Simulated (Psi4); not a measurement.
**CuH2OF (SMILES [OH2+][Cu-][F]) at B3LYP/6-31G(d) (Cartesian functions)**

What is the vertical electron affinity of CuH2OF at B3LYP/6-31G* (Cartesian functions)? 

The calculation is run with Psi4 1.11.

6 further runs of the same task are left out: 5 that didn't finish, 1 set aside as unsound or not needed.

## 1. The system as given

The species is CuH2OF (5 atoms), meant as a singlet with charge 0. SMILES: `[OH2+][Cu-][F]`. Geometry: relaxed at PBE0-D4/def2-TZVP. This is one conformer, not always the lowest.

Bond lengths: O1–Cu2 1.925 Å, Cu2–F3 1.755 Å, O1–H4 0.963 Å, O1–H5 0.963 Å. Angles: O1–Cu2–F3 180.0°, Cu2–O1–H4 114.2°, Cu2–O1–H5 114.2°, H4–O1–H5 107.1°.

## 2. Energy and gradient at B3LYP/6-31G(d) (Cartesian functions)

Contents of input.json:

```json
{
 "schema_name": "qcschema_input",
 "schema_version": 1,
 "molecule": {
  "schema_name": "qcschema_molecule",
  "schema_version": 2,
  "symbols": ["O", "Cu", "F", "H", "H"],
  "geometry": [-1.47889967, 0.48244708, -0.96772875, 1.39745247, -1.06920704, 0.62984572, 4.01869158, -2.48574574, 2.08493483, -2.77430692, 1.02158594, 0.19048439, -1.06864012, 1.91145798, -2.0161488],
  "molecular_charge": 0,
  "molecular_multiplicity": 1,
  "fix_symmetry": "c1"
 },
 "driver": "gradient",
 "model": {
  "method": "b3lyp",
  "basis": "6-31G*"
 },
 "keywords": {
  "puream": false,
  "e_convergence": 1e-09,
  "d_convergence": 1e-08,
  "scf_type": "pk",
  "dft_radial_points": 99,
  "dft_spherical_points": 590,
  "scf_properties": ["MULLIKEN_CHARGES", "LOWDIN_CHARGES", "WIBERG_LOWDIN_INDICES"]
 }
}
```

Started as:

```sh
$ psi4 --qcschema input.json -n 1 --memory 1600MB
```

stdout:

```text
[...]
  Running in c1 symmetry.
[...]
  Nuclear repulsion =  176.639358664452089
[...]
  Multiplicity = 1
[...]
  Nalpha       = 24
  Nbeta        = 24
[...]
    Number of basis functions: 73
[...]
   @RKS iter   1: -1813.66494196742065    3.41463e-01   4.94050e-02 DIIS/ADIIS
[...]
   @RKS iter  14: -1816.54680876328371   -1.13687e-12   7.14227e-09 DIIS
[...]
  @RKS Final Energy: -1816.54680876328371
   => Energetics <=
    Nuclear Repulsion Energy =            176.6393586644520894
    One-Electron Energy =               -2885.2878297079064396
    Two-Electron Energy =                 962.2954600157876257
    DFT Exchange-Correlation Energy =     -70.1937977356168545
    Empirical Dispersion Energy =           0.0000000000000000
    VV10 Nonlocal Energy =                  0.0000000000000000
    Total Energy =                      -1816.5468087632834795
[...]
 Multipole Moments:
 ------------------------------------------------------------------------------------
     Multipole            Electronic (a.u.)      Nuclear  (a.u.)        Total (a.u.)
 ------------------------------------------------------------------------------------
 L = 1.  Multiply by 2.5417464519 to convert [e a0] to [Debye]
 Dipole X            :          2.5399662           -4.6658896           -2.1259234
 Dipole Y            :         -1.6183477            3.2864350            1.6680873
 Dipole Z            :          1.3105535           -2.2811148           -0.9705613
 Magnitude           :                                                    2.8712462
[...]
  Mulliken Charges: (a.u.)
   Center  Symbol    Alpha    Beta     Spin     Total
       1     O     4.37775  4.37775  0.00000 -0.75549
       2    CU    14.34199 14.34199  0.00000  0.31603
       3     F     4.74585  4.74585  0.00000 -0.49171
       4     H     0.26721  0.26721  0.00000  0.46559
       5     H     0.26720  0.26720  0.00000  0.46559
   Total alpha = 24.00000, Total beta = 24.00000, Total charge =  0.00000
  Lowdin Charges: (a.u.)
   Center  Symbol    Alpha    Beta     Spin     Total
       1     O     4.25410  4.25410  0.00000 -0.50820
[...]
  -Total Gradient:
     Atom            X                  Y                   Z
    ------   -----------------  -----------------  -----------------
       1       -0.017784985351     0.019242136429    -0.006087101616
       2       -0.010538957196     0.004402536540    -0.006375222367
       3        0.025000135316    -0.013075865540     0.014054156453
       4        0.006025128007    -0.002975467503    -0.006457805598
       5       -0.002704123602    -0.007594276098     0.004863412976
[...]
```

The result, in JSON:

```text
{
 "driver": "gradient",
 "model": {
  "method": "b3lyp",
  "basis": "6-31G*"
 },
 "success": true,
 "return_result": [-0.017784985351460204, 0.01924213642878339, -0.006087101615701973, -0.010538957195903524, 0.004402536539758407, -0.006375222366923644, 0.025000135316483055, -0.013075865539506293, 0.014054156453194883, 0.006025128006817926, -0.002975467502628504, -0.006457805598364008, -0.0027041236022409265, -0.007594276097846769, 0.004863412976081144],
 "properties": {
  "calcinfo_nbasis": 73,
  "calcinfo_nmo": 73,
  "calcinfo_nalpha": 24,
  "calcinfo_nbeta": 24,
  "calcinfo_natom": 5,
  "nuclear_repulsion_energy": 176.6393586644521,
  "return_energy": -1816.5468087632837,
  "return_gradient": [-0.017784985351460204, 0.01924213642878339, -0.006087101615701973, -0.010538957195903524, 0.004402536539758407, -0.006375222366923644, 0.025000135316483055, -0.013075865539506293, 0.014054156453194883, 0.006025128006817926, -0.002975467502628504, -0.006457805598364008, -0.0027041236022409265, -0.007594276097846769, 0.004863412976081144],
  "scf_one_electron_energy": -2885.2878297079064,
  "scf_two_electron_energy": 962.2954600157876,
  "scf_xc_energy": -70.19379773561685,
  "scf_dipole_moment": [-2.1259234071844912, 1.6680872967495612, -0.9705613253705669],
  "scf_total_energy": -1816.5468087632837,
  "scf_total_gradient": [-0.017784985351460204, 0.01924213642878339, -0.006087101615701973, -0.010538957195903524, 0.004402536539758407, -0.006375222366923644, 0.025000135316483055, -0.013075865539506293, 0.014054156453194883, 0.006025128006817926, -0.002975467502628504, -0.006457805598364008, -0.0027041236022409265, -0.007594276097846769, 0.004863412976081144],
  "scf_iterations": 14
 }
}
```

It took 9 s on 1 thread of Intel Xeon 6975P-C (Granite Rapids), shared host; peak memory 0.73 GiB.

## 3. The doublet anion at the same level

Contents of calc.in:

```
memory 1600 MB

molecule geom {
  -1 2
  O     -0.782600     0.255300    -0.512100
  Cu     0.739500    -0.565800     0.333300
  F      2.126600    -1.315400     1.103300
  H     -1.468100     0.540600     0.100800
  H     -0.565500     1.011500    -1.066900
  symmetry c1
  no_reorient
  no_com
}

set {
  reference uks
  puream false
  e_convergence 1e-09
  d_convergence 1e-08
  scf_type pk
  dft_radial_points 99
  dft_spherical_points 590
  maxiter 200
}

e, wfn = gradient("b3lyp/6-31G*", return_wfn=True)
oeprop(wfn, "MAYER_INDICES", "QUADRUPOLE", "LOWDIN_CHARGES")
print_variables()
```

Started as:

```sh
$ psi4 calc.in calc.out -n 1
```

calc.out (excerpt; [...] marks lines left out):

```text
[...]
  Running in c1 symmetry.
[...]
  Nuclear repulsion =  176.639358635737295
[...]
  Multiplicity = 2
[...]
  Nalpha       = 25
  Nbeta        = 24
[...]
    Number of basis functions: 73
[...]
   @UKS iter   1: -1813.18008344261375    8.26322e-01   5.10556e-02 ADIIS/DIIS
[...]
   @UKS iter  19: -1816.51583578689656   -3.63798e-12   7.64515e-09 DIIS
[...]
   @S^2 Observed:                7.788553002E-01
[...]
  @UKS Final Energy: -1816.51583578689656
   => Energetics <=
    Nuclear Repulsion Energy =            176.6393586357372953
    One-Electron Energy =               -2895.2788701502909134
    Two-Electron Energy =                 972.4862460463108391
    DFT Exchange-Correlation Energy =     -70.3625703186537237
    Empirical Dispersion Energy =           0.0000000000000000
    VV10 Nonlocal Energy =                  0.0000000000000000
    Total Energy =                      -1816.5158357868965595
[...]
  -Total Gradient:
     Atom            X                  Y                   Z
    ------   -----------------  -----------------  -----------------
       1       -0.017243484221     0.048936855925     0.006323211228
       2        0.001421727387    -0.006009477802    -0.001324006595
       3        0.003833102494    -0.000584465054     0.002727257912
       4        0.023479840881    -0.012021762080    -0.026498095522
       5       -0.011493905249    -0.030322293732     0.018769054336
[...]
 Multipole Moments:
 ------------------------------------------------------------------------------------
     Multipole            Electronic (a.u.)      Nuclear  (a.u.)        Total (a.u.)
 ------------------------------------------------------------------------------------
 L = 1.  Multiply by 2.5417464519 to convert [e a0] to [Debye]
 Dipole X            :        -62.8346658           61.0202015           -1.8144644
 Dipole Y            :         47.7663894          -46.5860954            1.1802940
 Dipole Z            :        -28.3699445           27.4624449           -0.9074996
 Magnitude           :                                                    2.3471111
 L = 2.  Multiply by 1.3450342976 to convert [e a0^2] to [Debye ang]
 Quadrupole XX       :       -259.0584857          228.3181912          -30.7402945
 Quadrupole XY       :        146.9078409         -143.8206043            3.0872366
[...]
```

Run time: 16 s. Hardware: 1 thread of Intel Xeon 6975P-C (Granite Rapids), shared host; peak memory 0.73 GiB.

## 4. Results

Level: B3LYP/6-31G* (Cartesian functions).

```
                                         quantity           value
                     singlet CuH2OF: total energy  -1816.54681 Eh
                    singlet CuH2OF: dipole moment          7.30 D
                      singlet CuH2OF: HOMO energy        -5.34 eV
                      singlet CuH2OF: LUMO energy        -1.11 eV
                    singlet CuH2OF: HOMO–LUMO gap         4.23 eV
         singlet CuH2OF: largest force on an atom      1.621 eV/Å
                      doublet anion: total energy  -1816.51584 Eh
doublet anion: HOMO energy (highest over α and β)         2.75 eV
 doublet anion: LUMO energy (lowest over α and β)         4.80 eV
                              doublet anion: ⟨S²⟩           0.779
          doublet anion: largest force on an atom      2.688 eV/Å
vertical electron affinity (to the doublet anion)       -0.843 eV
```

The anion lies 0.84 eV (81.3 kJ/mol) above the neutral: the electron isn't bound at this level, and such a value depends on the basis. Without diffuse functions anions come out too high. The largest force (singlet CuH2OF) is 1.62 eV/Å: the shape isn't a stationary point for this species at this level. The HOMO (doublet anion) lies at positive energy, 2.75 eV; only total energies tell whether the electron is bound.
